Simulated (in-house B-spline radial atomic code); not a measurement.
**Og¹⁰⁹⁺: excited configurations**

How much energy does it take to promote electrons of Og¹⁰⁹⁺ to other shells? Each configuration is solved by itself and compared with the reference.

The numbers are computed with in-house B-spline radial atomic code version 1 (Dirac-Hartree-Fock, average of configuration, Fermi nucleus, basis-set limit), except any that are marked as measured or tabulated.

## 1. Starting point

| Item | Value |
| --- | --- |
| element | oganesson (Z = 118) |
| charge | +109 |
| electrons | 9 |
| configuration | [He] 2s2 2p5 |
| Hamiltonian | Dirac-Coulomb |
| nucleus | Fermi, rms radius 6.135 fm |

Outer shells as boxes (Hund's rule):

[He] 2s2 2p5
```
[He] core
2s [↑↓]
2p [↑↓][↑↓][↑ ]
```

The boxes draw the filling by Hund's rule, which heavy ions in jj coupling don't follow; these runs average over all states of the configuration.

The configuration is taken from the isoelectronic series, and need not be the lowest at this charge.

Settings of the run:

```ini
Z = 118
electrons = 9.0
configuration = [He] 2s2 2p5
hamiltonian = dirac
method = hf
spin_polarised = False
nucleus = fermi
rms_radius = 6.1351936736526005
mass_number = 295
atomic_mass = 295.216178
speed_of_light = 137.035999084
```

This reference run was done before. Its total energy is -32126.289702 hartree, and its levels are (the highest eight at most):

```
orbital  occupation  energy (eV)  <r> (bohr)
  1s1/2           2    -237606.7    0.008806
  2s1/2           2     -60376.4     0.03561
  2p1/2     1.66667     -59707.2     0.02698
  2p3/2     3.33333     -44394.5     0.04091
```

## 2. Run with [He] 2s1 2p5 6p1

Changes to the settings of step 1:

```diff
@@ -2,3 +2,3 @@
 electrons = 9.0
-configuration = [He] 2s2 2p5
+configuration = [He] 2s1 2p5 6p1
 hamiltonian = dirac
```

From the run's result record (rounded, not every field):

```text
{
  "status": "converged",
  "scf [iteration, energy, orbital gradient]": [
    [1, -30064.92386, 20.2],
    [2, -30090.9458697, 0.478],
    [3, -30090.9528502, 0.235],
    [4, -30090.9545309, 0.115],
    [5, -30090.9550636, 0.00204],
    [6, -30090.9550638, 4.24e-06],
    [7, -30090.9550638, 6.52e-09]
  ],
  "energy [hartree]": {"total": -30090.9550638, "kinetic": 51609.3355321, "nuclear": -82643.4369187, "coulomb": 1142.46437543, "exact_exchange": -199.318052656},
  "breit [hartree]": {"gaunt": 61.87815, "retardation": -4.264124, "frequency_dependence": -2.121281},
  "qed [hartree]": {"uehling": -39.78579, "wichmann_kroll": 2.586461},
  "recoil [hartree]": 0.03421116,
  "orbitals [hartree, bohr; first row names the columns]": [
    ["name", "occ", "eps", "<r>"],
    ["1s1/2", 2.0, -8764.3191, 0.0088059],
    ["2s1/2", 1.0, -2241.3511, 0.035489],
    ["2p1/2", 1.6667, -2217.7043, 0.026859],
    ["2p3/2", 3.3333, -1649.5041, 0.040736],
    ["6p1/2", 0.33333, -195.52379, 0.41074],
    ["6p3/2", 0.66667, -177.18631, 0.45453]
  ],
  "sum_r [bohr^k]": {"-1": 701.6926, "1": 0.6735879, "2": 0.228632},
  "energy_minus_base [hartree]": 2035.33464
}
```

It took 0.35 s on 1 thread, shared host.

energy_minus_base is the energy less that of the reference run.

## 3. [He] 2s2 2p4 5d1

Changes to the settings of step 2:

```diff
@@ -2,3 +2,3 @@
 electrons = 9.0
-configuration = [He] 2s1 2p5 6p1
+configuration = [He] 2s2 2p4 5d1
 hamiltonian = dirac
```

From the record:

```text
{
  "status": "converged",
  "scf [iteration, energy, orbital gradient]": [
    [1, -30534.5249042, 12.9],
    [2, -30558.7873531, 0.207],
    [3, -30558.7925688, 0.102],
    [4, -30558.7938291, 0.0501],
    [5, -30558.7942306, 0.000867],
    [6, -30558.7942308, 1.13e-06]
  ],
  "energy [hartree]": {"total": -30558.7942307, "kinetic": 53413.8313698, "nuclear": -84924.4961469, "coulomb": 1165.00765717, "exact_exchange": -213.13711081},
  "breit [hartree]": {"gaunt": 61.39038, "retardation": -4.108581, "frequency_dependence": -1.610917},
  "qed [hartree]": {"uehling": -42.92275, "wichmann_kroll": 2.75965},
  "recoil [hartree]": 0.0390715,
  "orbitals [hartree, bohr; first row names the columns]": [
    ["name", "occ", "eps", "<r>"],
    ["1s1/2", 2.0, -8763.0416, 0.008801],
    ["2s1/2", 2.0, -2237.2628, 0.035509],
    ["2p1/2", 1.3333, -2216.4684, 0.026878],
    ["2p3/2", 2.6667, -1649.8591, 0.040717],
    ["5d3/2", 0.4, -255.17, 0.29399],
    ["5d5/2", 0.6, -248.88586, 0.30249]
  ],
  "sum_r [bohr^k]": {"-1": 721.145, "1": 0.5321277, "2": 0.1120827},
  "energy_minus_base [hartree]": 1567.49547
}
```

Run time: 0.4 s. Hardware: 1 thread, shared host.

## 4. Run with [He] 2s1 2p5 6g1

Changes to the settings of step 3:

```diff
@@ -2,3 +2,3 @@
 electrons = 9.0
-configuration = [He] 2s2 2p4 5d1
+configuration = [He] 2s1 2p5 6g1
 hamiltonian = dirac
```

From the record:

```text
{
  "status": "converged",
  "scf [iteration, energy, orbital gradient]": [
    [1, -30051.4063134, 20.2],
    [2, -30077.4932479, 0.478],
    [3, -30077.5005712, 0.235],
    [4, -30077.5023326, 0.115],
    [5, -30077.5028903, 0.00211],
    [6, -30077.5028905, 3.74e-06],
    [7, -30077.5028905, 8.59e-09]
  ],
  "energy [hartree]": {"total": -30077.5028905, "kinetic": 51560.9042134, "nuclear": -82580.3340748, "coulomb": 1141.03565411, "exact_exchange": -199.108683227},
  "breit [hartree]": {"gaunt": 61.70476, "retardation": -4.234423, "frequency_dependence": -2.109039},
  "qed [hartree]": {"uehling": -39.77104, "wichmann_kroll": 2.585274},
  "recoil [hartree]": 0.03431301,
  "orbitals [hartree, bohr; first row names the columns]": [
    ["name", "occ", "eps", "<r>"],
    ["1s1/2", 2.0, -8764.7052, 0.0088058],
    ["2s1/2", 1.0, -2241.4377, 0.035486],
    ["2p1/2", 1.6667, -2217.8526, 0.026857],
    ["2p3/2", 3.3333, -1649.5381, 0.040732],
    ["6g7/2", 0.44444, -170.36547, 0.39179],
    ["6g9/2", 0.55556, -169.43144, 0.39483]
  ],
  "sum_r [bohr^k]": {"-1": 701.1575, "1": 0.6271084, "2": 0.1847151},
  "energy_minus_base [hartree]": 2048.78681
}
```

It took 0.57 s on 1 thread, shared host.

## 5. [He] 2s1 2p5 4f1

Changes to the settings of step 4:

```diff
@@ -2,3 +2,3 @@
 electrons = 9.0
-configuration = [He] 2s1 2p5 6g1
+configuration = [He] 2s1 2p5 4f1
 hamiltonian = dirac
```

From the record:

```text
{
  "status": "converged",
  "scf [iteration, energy, orbital gradient]": [
    [1, -30266.0504896, 20.2],
    [2, -30292.1121668, 0.478],
    [3, -30292.1195043, 0.235],
    [4, -30292.1212691, 0.115],
    [5, -30292.1218277, 0.00211],
    [6, -30292.1218279, 3.79e-06],
    [7, -30292.1218279, 7.94e-09]
  ],
  "energy [hartree]": {"total": -30292.1218279, "kinetic": 51784.5002136, "nuclear": -83050.285446, "coulomb": 1172.8387154, "exact_exchange": -199.175310865},
  "breit [hartree]": {"gaunt": 61.72418, "retardation": -4.238771, "frequency_dependence": -2.107127},
  "qed [hartree]": {"uehling": -39.77087, "wichmann_kroll": 2.585263},
  "recoil [hartree]": 0.03471274,
  "orbitals [hartree, bohr; first row names the columns]": [
    ["name", "occ", "eps", "<r>"],
    ["1s1/2", 2.0, -8760.7211, 0.0088058],
    ["2s1/2", 1.0, -2237.4695, 0.035487],
    ["2p1/2", 1.6667, -2213.8759, 0.026858],
    ["2p3/2", 3.3333, -1645.5864, 0.040735],
    ["4f5/2", 0.42857, -387.52988, 0.15691],
    ["4f7/2", 0.57143, -382.16728, 0.16054]
  ],
  "sum_r [bohr^k]": {"-1": 705.1401, "1": 0.3926261, "2": 0.0383308},
  "energy_minus_base [hartree]": 1834.16787
}
```

Run time: 0.47 s. Hardware: 1 thread, shared host.

## 6. Configuration [He] 2s2 2p4 5f1

Changes to the settings of step 5:

```diff
@@ -2,3 +2,3 @@
 electrons = 9.0
-configuration = [He] 2s1 2p5 4f1
+configuration = [He] 2s2 2p4 5f1
 hamiltonian = dirac
```

From the record:

```text
{
  "status": "converged",
  "scf [iteration, energy, orbital gradient]": [
    [1, -30529.5637069, 12.9],
    [2, -30553.8690911, 0.207],
    [3, -30553.874249, 0.102],
    [4, -30553.8754957, 0.0501],
    [5, -30553.875893, 0.000861],
    [6, -30553.8758931, 1.12e-06]
  ],
  "energy [hartree]": {"total": -30553.8758931, "kinetic": 53400.493093, "nuclear": -84905.8304866, "coulomb": 1164.3436912, "exact_exchange": -212.882190729},
  "breit [hartree]": {"gaunt": 61.29298, "retardation": -4.084584, "frequency_dependence": -1.609389},
  "qed [hartree]": {"uehling": -42.92391, "wichmann_kroll": 2.759716},
  "recoil [hartree]": 0.03915574,
  "orbitals [hartree, bohr; first row names the columns]": [
    ["name", "occ", "eps", "<r>"],
    ["1s1/2", 2.0, -8763.2044, 0.0088009],
    ["2s1/2", 2.0, -2237.2833, 0.035506],
    ["2p1/2", 1.3333, -2216.5394, 0.026876],
    ["2p3/2", 2.6667, -1649.8396, 0.040712],
    ["5f5/2", 0.42857, -248.06584, 0.2763],
    ["5f7/2", 0.57143, -245.29248, 0.28048]
  ],
  "sum_r [bohr^k]": {"-1": 720.9868, "1": 0.5117016, "2": 0.09844761},
  "energy_minus_base [hartree]": 1572.41381
}
```

Run time: 0.4 s. Hardware: 1 thread, shared host.

## 7. All configurations in order

| net move | configuration | energy above the reference (eV) | largest <r> (bohr) |
| --- | --- | --- | --- |
| 2p → 5d | [He] 2s2 2p4 5d1 | 42653.7 | 0.302 |
| 2p → 5f | [He] 2s2 2p4 5f1 | 42787.6 | 0.280 |
| 2s → 4f | [He] 2s1 2p5 4f1 | 49910.3 | 0.161 |
| 2s → 6p | [He] 2s1 2p5 6p1 | 55384.3 | 0.455 |
| 2s → 6g | [He] 2s1 2p5 6g1 | 55750.3 | 0.395 |

Quantum defects of the promoted electron, δ = n − ζ/√(−2ε) with ζ = 110 and ε its orbital energy in hartree:

| promotion | δ |
| --- | --- |
| 2p → 5d | 0.094 |
| 2p → 5f | 0.046 |
| 2s → 4f | 0.033 |
| 2s → 6p | 0.255 |
| 2s → 6g | 0.032 |

The lowest of them is 2p → 5d at 42653.7 eV and the highest 2s → 6g at 55750.3 eV. Koopmans' estimate of the ionisation threshold is 44394.5 eV; 3 configurations exceed it by over 2 % and could autoionise. Of those tabulated, the defect is largest for 6p (0.25) and least for 6g (0.03); at this charge much of the defect is relativistic. Two partly filled shells share a symmetry and can mix in the average, which may lower the energy, for: 2s → 6p. These are averages over configurations, without correlation, not spectroscopic levels.
